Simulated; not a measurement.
# Te3W2S: one candidate of a structure search, part 3 of 3

Where does this trial cell of Te3W2S go when cell and atoms are let free?

DFT PBE, scalar-relativistic, plane waves, PAW. The steps go on from the part before.

### Step 5. Relaxation on the finer mesh

The end of the coarse run is made exact in the group found at a tolerance of 0.06 Å and reduced to its primitive cell.

File input.yaml:

```yaml
crystal:
  lattice:
    - [5.0504269992, 0.0, 0.0]
    - [-2.5252134996, 4.3737980813, 0.0]
    - [0.0, 0.0, 5.7018167092]
  atoms:
    - { symbol: Te, position: [0.3333333333, 0.6666666667, 0.0] }
    - { symbol: Te, position: [0.6666666667, 0.3333333333, 0.0] }
    - { symbol: Te, position: [0.0, 0.0, 0.5] }
    - { symbol: W, position: [0.3333333333, 0.6666666667, 0.5] }
    - { symbol: W, position: [0.6666666667, 0.3333333333, 0.5] }
    - { symbol: S, position: [0.0, 0.0, 0.0] }
basis:
  ecutwfc: 420
kpoints:
  mp_grid: { grid: [12, 12, 8] }
hamiltonian:
  xc: pbe
scf:
  occupations: { method: gaussian, width: 0.1 }
output:
  forces: true
  stress: true
  eigenvalues: true
relax:
  adjacent_minimum: "off"
  f_tol: 0.01
  max_steps: 80
  cell: { stress_tol: 0.05 }
```

Command:

```console
> dft run input.yaml --threads 1 --pin off --max-ram 2560MiB --backend cpu --events-out ev --progress --plain --runs-dir out
```

The program printed:

```text
Warning: RAYON_NUM_THREADS=1 ignored (pool sized by the plan → 1); use --threads N
Engine: dft, aarch64-unknown-linux-gnu
Pseudopotentials: kind: paw
Pseudopotential: Te, paw, valence charge 16, recommended cutoff 420 eV (normal), Te.paw
Pseudopotential: W, paw, valence charge 14, recommended cutoff 420 eV (normal), W.paw
Pseudopotential: S, paw, valence charge 6, recommended cutoff 420 eV (normal), S.paw
Functional definition: PBE
  parameter kappa = 0.804
  parameter beta = 0.06672455060314922
  exchange = pbe_x(kappa = kappa, mu = beta*pi^2/3)
  correlation = pbe_c(beta = beta)
Crystal: 6 atoms, lattice volume = 125.951 Å³
Basis set: ecut = 420 eV, 2473 PW (Γ), exchange–correlation on 72×72×80 points (8 copies of the dense FFT grid, shifted against one another)
Bands: 50, of which v1, the nominal top of the filled ones, is band 41 counted from 1 (40 counted from 0)
Symmetry: 24 space group operations
Space group: P6/mmm (ITA 191), of the structure as read, at distance tolerance 5.0e-5 Å
k-points: 95 of 1152
Non-local potential: Te, projectors of the file, l = 0: 2, l = 1: 2, l = 2: 2, l = 3: 2
Non-local potential: W, projectors of the file, l = 0: 3, l = 1: 2, l = 2: 2, l = 3: 1
Non-local potential: S, projectors of the file, l = 0: 2, l = 1: 2, l = 2: 2
PAW form: soft (Blöchl's): semilocal exchange-correlation on the pseudo side does not see the compensation charge
PAW one-centre angular grid: Te, 590 points (default); XC on 64 Gauss nodes
PAW one-centre angular grid: W, 590 points (default); XC on 64 Gauss nodes
PAW one-centre angular grid: S, 110 points (default); XC on 64 Gauss nodes
Initial density: superposition of atomic densities (neutral atoms: chi_scale 0, normalization atom), corrected by the library's trained network
Initial wavefunctions: pseudopotential atomic-orbital guess
Functional: x = pbe(κ = 0.804, μ = 0.2195149727645171), c = pbe(β = 0.06672455060314922)
SCF iter   1: F=—  HF=-42606.709678 eV  |F-HF|=—  |Δ(HF+E_count)|=         —  Δρ=5.47e-3  dr2=3.10e-2  ethr=1.77e-3  ⟨swp⟩=7.3  Hψ=20821  notcnv=0  defer=1
preconditioner: auto → Kerker (q_TF=auto, 2.540 Å⁻¹)  [metal: Δε(μ)=0.011 eV  Ē_g=7.277 eV  σ=0.100 eV  W_gap=0.06  n_scr=28 (ndim 8)  ℏωp=19.9 eV  f_vac=0.000  D(μ)=2.98/eV (n_scr^D=20)]
SCF iter   2: F=—  HF=-42606.706581 eV  |F-HF|=—  |Δ(HF+E_count)|=   3.10e-3  Δρ=3.32e-3  dr2=1.20e-2  ethr=3.79e-5  ⟨swp⟩=1.9  Hψ=5849  notcnv=0  defer=1
SCF iter   3: F=—  HF=-42606.704962 eV  |F-HF|=—  |Δ(HF+E_count)|=   1.62e-3  Δρ=3.08e-4  dr2=8.44e-5  ethr=1.46e-5  ⟨swp⟩=2.0  Hψ=6060  notcnv=0  defer=1
SCF iter   4: F=—  HF=-42606.704956 eV  |F-HF|=—  |Δ(HF+E_count)|=   5.79e-6  Δρ=7.65e-5  dr2=9.87e-6  ethr=1.03e-7  ⟨swp⟩=2.0  Hψ=6722  notcnv=0  defer=1
SCF iter   5: F=—  HF=-42606.704957 eV  |F-HF|=—  |Δ(HF+E_count)|=   7.88e-7  Δρ=1.62e-5  dr2=8.36e-7  ethr=1.20e-8  ⟨swp⟩=2.0  Hψ=5847  notcnv=0  defer=1
SCF iter   6: F=-42606.704957 eV  HF=-42606.704957 eV  |F-HF|=7.75e-8  |Δ(HF+E_count)|=   7.83e-8  Δρ=4.48e-6  dr2=8.83e-8  ethr=1.22e-10  ⟨swp⟩=9.9  Hψ=22338  notcnv=0
SCF 1 converged in 6 iterations: F = -42606.704957 eV  dr2 = 8.83e-8
relax step   1: F+E_penalty+E_count = -42606.70495703 eV  Δ(F+E_penalty+E_count) = +0.000e0 eV  max|allowed force component| = 4.086e-17 eV/Å  Δτ_max = 0.0000 Å  P = -0.244 GPa  Ω = 125.951 Å³  (6 SCF iters, dr2 threshold 1.00e-7 eV, accepted)
Crystal: 6 atoms, lattice volume = 125.149 Å³
Basis set: ecut = 420 eV, 2461 PW (Γ), exchange–correlation on 72×72×80 points (8 copies of the dense FFT grid, shifted against one another)
Initial density: handed on by an earlier stage of this run
Initial wavefunctions: those handed on with the density
iter 1 solved again at ethr=2.42e-6 eV; its pass at ethr=3.10e-3 eV (dr2=1.98e-3 eV) is discarded
SCF iter   1: F=—  HF=-42606.705051 eV  |F-HF|=—  |Δ(HF+E_count)|=         —  Δρ=6.20e-4  dr2=1.94e-3  ethr=2.42e-6  ⟨swp⟩=2.0  Hψ=20239  notcnv=0
preconditioner: auto → Kerker (q_TF=auto, 2.543 Å⁻¹)  [metal: Δε(μ)=0.015 eV  Ē_g=7.320 eV  σ=0.100 eV  W_gap=0.08  n_scr=28 (ndim 8)  ℏωp=19.9 eV  f_vac=0.000  D(μ)=2.92/eV (n_scr^D=20)]
SCF iter   2: F=—  HF=-42606.704877 eV  |F-HF|=—  |Δ(HF+E_count)|=   1.74e-4  Δρ=3.81e-4  dr2=7.97e-4  ethr=2.37e-6  ⟨swp⟩=1.0  Hψ=4750  notcnv=0
SCF iter   3: F=—  HF=-42606.704745 eV  |F-HF|=—  |Δ(HF+E_count)|=   1.32e-4  Δρ=6.80e-5  dr2=1.75e-5  ethr=9.72e-7  ⟨swp⟩=2.0  Hψ=5373  notcnv=0
SCF iter   4: F=—  HF=-42606.704717 eV  |F-HF|=—  |Δ(HF+E_count)|=   2.84e-5  Δρ=1.88e-5  dr2=1.02e-6  ethr=2.14e-8  ⟨swp⟩=2.0  Hψ=6256  notcnv=0
iter 5 did not close the SCF: its close was put off for the readings that it lacked (scf_convergence_deferred on its scf_iter line)
SCF iter   5: F=-42606.704716 eV  HF=-42606.704716 eV  |F-HF|=6.48e-8  |Δ(HF+E_count)|=   2.91e-7  Δρ=6.29e-6  dr2=9.75e-8  ethr=1.24e-9  ⟨swp⟩=2.0  Hψ=7971  notcnv=0
SCF iter   6: F=-42606.704716 eV  HF=-42606.704716 eV  |F-HF|=3.78e-9  |Δ(HF+E_count)|=   2.13e-8  Δρ=1.55e-6  dr2=5.40e-9  ethr=1.19e-10  ⟨swp⟩=3.6  Hψ=17825  notcnv=0
SCF 2 converged in 6 iterations: F = -42606.704716 eV  dr2 = 5.40e-9
relax step   2: F+E_penalty+E_count = -42606.70471636 eV  Δ(F+E_penalty+E_count) = +2.407e-4 eV  max|allowed force component| = 7.324e-17 eV/Å  Δτ_max = 0.0000 Å  P = +0.568 GPa  Ω = 125.149 Å³  energy of the carried Pulay correction = +1.926e-4 eV  (6 SCF iters, dr2 threshold 3.70e-7 eV, rejected (line search))
Crystal: 6 atoms, lattice volume = 125.671 Å³
iter 1 solved again at ethr=1.05e-6 eV; its pass at ethr=3.10e-3 eV (dr2=8.59e-4 eV) is discarded
SCF iter   1: F=—  HF=-42606.705713 eV  |F-HF|=—  |Δ(HF+E_count)|=         —  Δρ=3.83e-4  dr2=8.19e-4  ethr=1.05e-6  ⟨swp⟩=2.0  Hψ=19786  notcnv=0
preconditioner: auto → Kerker (q_TF=auto, 2.541 Å⁻¹)  [metal: Δε(μ)=0.017 eV  Ē_g=7.299 eV  σ=0.100 eV  W_gap=0.10  n_scr=28 (ndim 8)  ℏωp=19.9 eV  f_vac=0.000  D(μ)=2.95/eV (n_scr^D=20)]
SCF iter   2: F=—  HF=-42606.705648 eV  |F-HF|=—  |Δ(HF+E_count)|=   6.56e-5  Δρ=2.29e-4  dr2=3.20e-4  ethr=9.99e-7  ⟨swp⟩=1.0  Hψ=4750  notcnv=0
SCF iter   3: F=—  HF=-42606.705599 eV  |F-HF|=—  |Δ(HF+E_count)|=   4.89e-5  Δρ=4.29e-5  dr2=7.15e-6  ethr=3.90e-7  ⟨swp⟩=2.0  Hψ=5229  notcnv=0
SCF iter   4: F=—  HF=-42606.705567 eV  |F-HF|=—  |Δ(HF+E_count)|=   3.13e-5  Δρ=1.19e-5  dr2=3.71e-7  ethr=8.71e-9  ⟨swp⟩=2.0  Hψ=6221  notcnv=0
SCF iter   5: F=—  HF=-42606.705567 eV  |F-HF|=—  |Δ(HF+E_count)|=   1.05e-7  Δρ=4.02e-6  dr2=3.94e-8  ethr=4.52e-10  ⟨swp⟩=2.0  Hψ=7982  notcnv=0
SCF iter   6: F=—  HF=-42606.705567 eV  |F-HF|=—  |Δ(HF+E_count)|=   7.73e-9  Δρ=9.07e-7  dr2=1.73e-9  ethr=4.80e-11  ⟨swp⟩=2.0  Hψ=6217  notcnv=0
SCF iter   7: F=-42606.705567 eV  HF=-42606.705567 eV  |F-HF|=1.46e-11  |Δ(HF+E_count)|=  3.57e-10  Δρ=1.36e-7  dr2=2.58e-11  ethr=1.00e-12  ⟨swp⟩=5.0  Hψ=22064  notcnv=0
SCF 3 converged in 7 iterations: F = -42606.705567 eV  dr2 = 2.58e-11
relax step   3: F+E_penalty+E_count = -42606.70556729 eV  Δ(F+E_penalty+E_count) = -6.103e-4 eV  max|allowed force component| = 6.052e-17 eV/Å  Δτ_max = 0.0000 Å  P = +0.051 GPa  Ω = 125.671 Å³  energy of the carried Pulay correction = +6.788e-5 eV  (7 SCF iters, accepted)
Crystal: 6 atoms, lattice volume = 125.749 Å³
iter 1 solved again at ethr=5.13e-8 eV; its pass at ethr=3.10e-3 eV (dr2=4.21e-5 eV) is discarded
SCF iter   1: F=—  HF=-42606.705665 eV  |F-HF|=—  |Δ(HF+E_count)|=         —  Δρ=1.47e-4  dr2=4.68e-5  ethr=5.13e-8  ⟨swp⟩=3.0  Hψ=21328  notcnv=0
preconditioner: auto → Kerker (q_TF=auto, 2.541 Å⁻¹)  [metal: Δε(μ)=0.012 eV  Ē_g=7.295 eV  σ=0.100 eV  W_gap=0.07  n_scr=28 (ndim 8)  ℏωp=19.9 eV  f_vac=0.000  D(μ)=2.95/eV (n_scr^D=20)]
SCF iter   2: F=—  HF=-42606.705633 eV  |F-HF|=—  |Δ(HF+E_count)|=   3.20e-5  Δρ=8.36e-5  dr2=1.60e-5  ethr=5.13e-8  ⟨swp⟩=1.0  Hψ=4753  notcnv=0
SCF iter   3: F=—  HF=-42606.705630 eV  |F-HF|=—  |Δ(HF+E_count)|=   3.45e-6  Δρ=1.51e-5  dr2=7.05e-7  ethr=1.95e-8  ⟨swp⟩=2.0  Hψ=5501  notcnv=0
iter 4 did not close the SCF: its close was put off for the readings that it lacked (scf_convergence_deferred on its scf_iter line)
SCF iter   4: F=-42606.705629 eV  HF=-42606.705629 eV  |F-HF|=3.28e-8  |Δ(HF+E_count)|=   1.63e-7  Δρ=3.96e-6  dr2=4.26e-8  ethr=8.60e-10  ⟨swp⟩=2.0  Hψ=6053  notcnv=0
iter 5 did not close the SCF: its close was put off for the readings that it lacked (scf_convergence_deferred on its scf_iter line)
SCF iter   5: F=-42606.705629 eV  HF=-42606.705629 eV  |F-HF|=1.24e-9  |Δ(HF+E_count)|=   6.94e-9  Δρ=9.28e-7  dr2=1.59e-9  ethr=5.19e-11  ⟨swp⟩=2.1  Hψ=7546  notcnv=0
SCF iter   6: F=-42606.705629 eV  HF=-42606.705629 eV  |F-HF|=7.28e-12  |Δ(HF+E_count)|=  5.53e-10  Δρ=2.63e-7  dr2=7.99e-11  ethr=1.94e-12  ⟨swp⟩=2.6  Hψ=14412  notcnv=0
SCF 4 converged in 6 iterations: F = -42606.705629 eV  dr2 = 7.99e-11
relax step   4: F+E_penalty+E_count = -42606.70562940 eV  Δ(F+E_penalty+E_count) = -6.211e-5 eV  max|allowed force component| = 4.626e-17 eV/Å  Δτ_max = 0.0000 Å  P = +0.002 GPa  Ω = 125.749 Å³  energy of the carried Pulay correction = +5.044e-5 eV  (6 SCF iters, dr2 threshold 5.59e-8 eV, accepted)
Initial wavefunctions: pseudopotential atomic-orbital guess (no wavefunctions were taken with the density)
iter 1 solved again at ethr=7.04e-8 eV; its pass at ethr=3.10e-3 eV (dr2=5.77e-5 eV) is discarded
SCF iter   1: F=—  HF=-42606.705601 eV  |F-HF|=—  |Δ(HF+E_count)|=         —  Δρ=5.34e-6  dr2=4.77e-9  ethr=7.04e-8  ⟨swp⟩=4.0  Hψ=32423  notcnv=0
eigensolver tolerance schedule: the retry pair's looser diagonalisation over-reported the residual by 12090.85 of it (diagonalisation noise at 0.38 of the residual, at the tolerance the schedule requests for it); recorded, not acted on — ethr = c·dr2/N_el stays at c = 1.0e-1
preconditioner: auto → Kerker (q_TF=auto, 2.541 Å⁻¹)  [metal: Δε(μ)=0.012 eV  Ē_g=7.294 eV  σ=0.100 eV  W_gap=0.07  n_scr=28 (ndim 8)  ℏωp=19.9 eV  f_vac=0.000  D(μ)=2.95/eV (n_scr^D=20)]
SCF iter   2: F=—  HF=-42606.705576 eV  |F-HF|=—  |Δ(HF+E_count)|=   2.58e-5  Δρ=2.76e-6  dr2=1.27e-9  ethr=5.82e-12  ⟨swp⟩=4.0  Hψ=11367  notcnv=0
iter 3 did not close the SCF: its close was put off for the readings that it lacked (scf_convergence_deferred on its scf_iter line)
SCF iter   3: F=-42606.705576 eV  HF=-42606.705576 eV  |F-HF|=8.00e-11  |Δ(HF+E_count)|=   2.45e-9  Δρ=4.94e-7  dr2=5.33e-11  ethr=1.54e-12  ⟨swp⟩=2.1  Hψ=8444  notcnv=0
iter 4 did not close the SCF: its close was put off for the readings that it lacked (scf_convergence_deferred on its scf_iter line)
SCF iter   4: F=-42606.705576 eV  HF=-42606.705576 eV  |F-HF|=0.00e0  |Δ(HF+E_count)|=  7.28e-11  Δρ=1.01e-7  dr2=5.63e-12  ethr=1.00e-12  ⟨swp⟩=1.0  Hψ=4750  notcnv=0
iter 5 did not close the SCF: its close was put off for the readings that it lacked (scf_convergence_deferred on its scf_iter line)
SCF iter   5: F=-42606.705576 eV  HF=-42606.705576 eV  |F-HF|=2.18e-11  |Δ(HF+E_count)|=  1.46e-11  Δρ=1.77e-8  dr2=3.04e-13  ethr=1.00e-12  ⟨swp⟩=1.0  Hψ=4750  notcnv=0
iter 6 did not close the SCF: its close was put off for the readings that it lacked (scf_convergence_deferred on its scf_iter line)
SCF iter   6: F=-42606.705576 eV  HF=-42606.705576 eV  |F-HF|=1.46e-11  |Δ(HF+E_count)|=  1.46e-11  Δρ=4.15e-9  dr2=3.01e-14  ethr=1.00e-12  ⟨swp⟩=1.0  Hψ=4750  notcnv=0
SCF iter   7: F=-42606.705576 eV  HF=-42606.705576 eV  |F-HF|=7.28e-12  |Δ(HF+E_count)|=  1.46e-11  Δρ=1.54e-9  dr2=3.07e-15  ethr=1.00e-12  ⟨swp⟩=2.9  Hψ=13180  notcnv=0
SCF 5 converged in 7 iterations: F = -42606.705576 eV  dr2 = 3.07e-15
relax step   5: F+E_penalty+E_count = -42606.70557560 eV  Δ(F+E_penalty+E_count) = +5.380e-5 eV  max|allowed force component| = 5.782e-17 eV/Å  Δτ_max = 0.0000 Å  P = +0.002 GPa  Ω = 125.749 Å³  stress off target by 3.89e-3 GPa  SCF on the basis re-selected at this cell (its energy is not comparable with the rows above)  (7 SCF iters)
basis re-selected at this cell: Δ(F+E_penalty+E_count) = +5.380e-5 eV, ΔP = +0.000 GPa vs the last step (what re-selecting the basis moved, of the pressure what is left beyond the Pulay correction that the steps carried, after the strain that the cell walked since its last selection, with what the two solves' SCF thresholds leave and, on support functions, any second-order correction that the steps lacked; it is no measure of the basis error at this ecutwfc). This SCF's stress stands 3.89e-3 GPa from its target on what of the cell is left free (relax.cell.stress_tol is 5.00e-2 GPa) and its largest allowed force component is 5.78e-17 eV/Å (relax.f_tol is 1.00e-2 eV/Å): within both
SCF converged after 7 iterations
Free energy (F): -42606.705576 eV
Harris-Foulkes:  -42606.705576 eV  (|F-HF|=7.28e-12)
Internal energy: -42606.690838 eV  (E = F + TS)
E sigma→0 (E₀):  -42606.698207 eV
Entropy (-TS):   -0.014738 eV (-2.456 meV/atom)
Fermi energy:    15.058701 eV
--- Per-component energies (eV) ---
  E_band       = -847.513435
  E_kinetic    = 1549.183837
  E_local      = -4561.623013  (includes V_loc(G=0)·N_el)
  E_nonlocal   = -896.856892
  E_hartree    = 2667.793687
  E_xc         = -1002.519788
  E_vxc        = -876.243638  (∫ρ·V_xc dr)
  E_paw        = -31714.327420  (= ΣΔE_a)
  E_vpaw       = -1397.560460  (= ΣTr[D̂ρ^β])
  E_aug_tail   = -0.000643  (compensation charges beyond the density's cutoff)
  E_ewald      = -8648.340605
  E_smearing   = -0.014738  (= −TS)
  E_closure    = 0.000000  (closes the sum)
  Σ components = -42606.705576   (vs F -42606.705576, Δ=0.00e0)
--- Forces (eV/Å), atoms counted from 1 ---
  atom   1  Te     0.00000000     0.00000000     0.00000000
  atom   2  Te     0.00000000     0.00000000    -0.00000000
  atom   3  Te     0.00000000    -0.00000000     0.00000000
  atom   4  W     -0.00000000     0.00000000    -0.00000000
  atom   5  W     -0.00000000    -0.00000000     0.00000000
  atom   6  S      0.00000000     0.00000000     0.00000000
  max |Σ_I F_I| component: 1.39e-17 eV/Å
--- Stress (GPa, compression-positive) ---
        0.001399       0.000000      -0.000000
        0.000000       0.001399       0.000000
       -0.000000       0.000000       0.003891
  P = ⅓ Tr σ = 0.0022 GPa (0.022 kbar)
--- Band table (eV; the first three rows and the last of 95) ---
  k-point 0: bands = ["-58.8795", "-58.8395", "-23.2809", "-23.2715", "-23.2715", "-23.2053", "-23.0756", "-23.0461", "-23.0461", "-22.9007", "-22.9007", "-22.8974", "-22.8974", "-22.8689", "-22.8689", "-22.8432", "-22.8432", "-22.7613", "-22.7613", "-22.7544", "-22.7285", "-22.7285", "-22.6854", "-0.5764", "2.5461", "4.0229", "5.2813", "8.1509", "9.2100", "9.2100", "9.7651", "9.7651", "11.0032", "11.0032", "12.0120", "13.4262", "13.4262", "13.5587", "13.8539", "14.4833", "14.4833", "14.6420", "15.2136", "15.2136", "16.3050", "17.1964", "19.2629", "19.2629", "19.5449", "19.5449"]
  k-point 1: bands = ["-58.8795", "-58.8395", "-23.2882", "-23.2717", "-23.2717", "-23.2128", "-23.0756", "-23.0461", "-23.0461", "-22.9007", "-22.9007", "-22.8976", "-22.8976", "-22.8697", "-22.8697", "-22.8432", "-22.8432", "-22.7609", "-22.7609", "-22.7466", "-22.7278", "-22.7278", "-22.6774", "-0.5402", "2.4941", "3.9691", "5.3243", "8.3364", "9.2575", "9.2575", "9.7309", "9.7309", "10.8974", "10.8974", "11.5989", "13.2563", "13.5342", "13.5342", "13.6908", "14.4857", "14.4857", "15.1282", "15.2994", "15.2994", "16.8403", "17.0471", "19.3047", "19.3047", "19.3363", "19.3363"]
  k-point 2: bands = ["-58.8795", "-58.8394", "-23.3050", "-23.2722", "-23.2722", "-23.2300", "-23.0756", "-23.0461", "-23.0461", "-22.9006", "-22.9006", "-22.8982", "-22.8982", "-22.8715", "-22.8715", "-22.8432", "-22.8432", "-22.7598", "-22.7598", "-22.7288", "-22.7259", "-22.7259", "-22.6591", "-0.4461", "2.3424", "3.8887", "5.4341", "8.6873", "9.3972", "9.3972", "9.6532", "9.6532", "10.6272", "10.6272", "11.1920", "12.3373", "13.6679", "13.8047", "13.8047", "14.4952", "14.4952", "15.4060", "15.4911", "15.4911", "16.9530", "18.2972", "18.8575", "18.8575", "19.4212", "19.4212"]
  k-point 94: bands = ["-58.8595", "-58.8595", "-23.2925", "-23.2925", "-23.2885", "-23.0829", "-23.0829", "-23.0437", "-23.0437", "-23.0249", "-22.9369", "-22.9312", "-22.9312", "-22.8782", "-22.8782", "-22.8323", "-22.8060", "-22.7621", "-22.7417", "-22.7417", "-22.7185", "-22.6632", "-22.6632", "1.4547", "2.4222", "2.4222", "2.5938", "8.6931", "8.6931", "9.9953", "10.9576", "10.9576", "11.0911", "11.0911", "12.1111", "12.2258", "13.3565", "13.3565", "13.5643", "14.3742", "14.3742", "15.8143", "16.0230", "16.5876", "16.5876", "17.8792", "18.5085", "18.9578", "19.6385", "19.6385"]
--- Relaxed structure (4 steps of the walk, 3 accepted, 1 SCFs on fresh bases) ---
  F+E_penalty+E_count = -42606.70557560 eV   max|allowed force component| = 5.782e-17 eV/Å   (the final SCF, on the basis selected at the relaxed cell)
  cell:  # Å, volume = 125.7493 Å³
    - [5.04067912943779, -6.387306253639656e-34, 5.174526585227063e-34]
    - [-2.520339564718895, 4.365356178419154, -2.5872632926135316e-34]
    - [5.841922306847754e-34, -1.4604805767119384e-34, 5.714742751692898]
  atoms:
    - { symbol: Te, position: [0.33333333333333337, 0.6666666666666667, -1.688873952471769e-35] }
    - { symbol: Te, position: [0.6666666666666667, 0.33333333333333337, -5.629579841572572e-36] }
    - { symbol: Te, position: [2.4521772531374963e-35, 1.3760422782124991e-36, 0.5] }
    - { symbol: W, position: [0.33333333333333337, 0.6666666666666667, 0.5] }
    - { symbol: W, position: [0.6666666666666667, 0.33333333333333337, 0.5] }
    - { symbol: S, position: [-2.730678888465995e-35, -1.3301742022720798e-35, -1.1259159683145127e-35] }
```

Run time: 3.1 min. Hardware: 1 thread of Arm Neoverse V2, shared host; peak memory 0.68 GiB.

The steps of the relaxation:

| step | E - E(step 1) (eV/cell) | largest force component (eV/Å) | pressure (GPa) | volume (Å³) |
| --- | --- | --- | --- | --- |
| 1 | 0.0000 | 0.0000 | -0.24 | 125.95 |
| 2 | 0.0002 | 0.0000 | 0.57 | 125.15 |
| 3 | -0.0006 | 0.0000 | 0.05 | 125.67 |
| 4 | -0.0007 | 0.0000 | 0.00 | 125.75 |
| 5 | -0.0006 | 0.0000 | 0.00 | 125.75 |

Step 1 is the start. Step 5 repeats the geometry before it on a plane-wave basis chosen anew for that cell, so its energy need not be comparable with the rows above. Step 2 was tried and not accepted.

|  | before | after | change |
| --- | --- | --- | --- |
| a (Å) | 5.050 | 5.041 | -0.2 % |
| b (Å) | 5.050 | 5.041 | -0.2 % |
| c (Å) | 5.702 | 5.715 | +0.2 % |
| volume (Å³/atom) | 20.99 | 20.96 | -0.2 % |
| shortest distance (Å) | 2.851 | 2.857 | +0.2 % |
| space group (0.01 Å) | P6/mmm | P6/mmm | same |

The run keeps the 24 symmetry operations of the start, so it could not have lowered the symmetry.

### Step 6. What came out

The summary covers parts 1 to 3. Changes of volume or cell count from the first structure of part 1.

| quantity | value |
| --- | --- |
| symmetry at the end (tolerance 0.05 Å) | space group P6/mmm (No. 191) |
| conventional cell | a = 5.041 Å, b = 5.041 Å, c = 5.715 Å, α = 90.00°, β = 90.00°, γ = 120.00° |
| volume | 20.96 Å³/atom |
| energy over the elements | +0.81 eV/atom |
| gap on the mesh | none (metal) |

**Reading.** The space group P6/mmm (No. 191) is kept, and the volume per atom shrinks by 29.4 % from the first guess. With a positive formation energy it can't be a ground state. No finished test with a distortion of lower symmetry is shown, so the end may be a saddle point. The runs treat Te, W without spin-orbit coupling. Other magnetic orders were not searched.
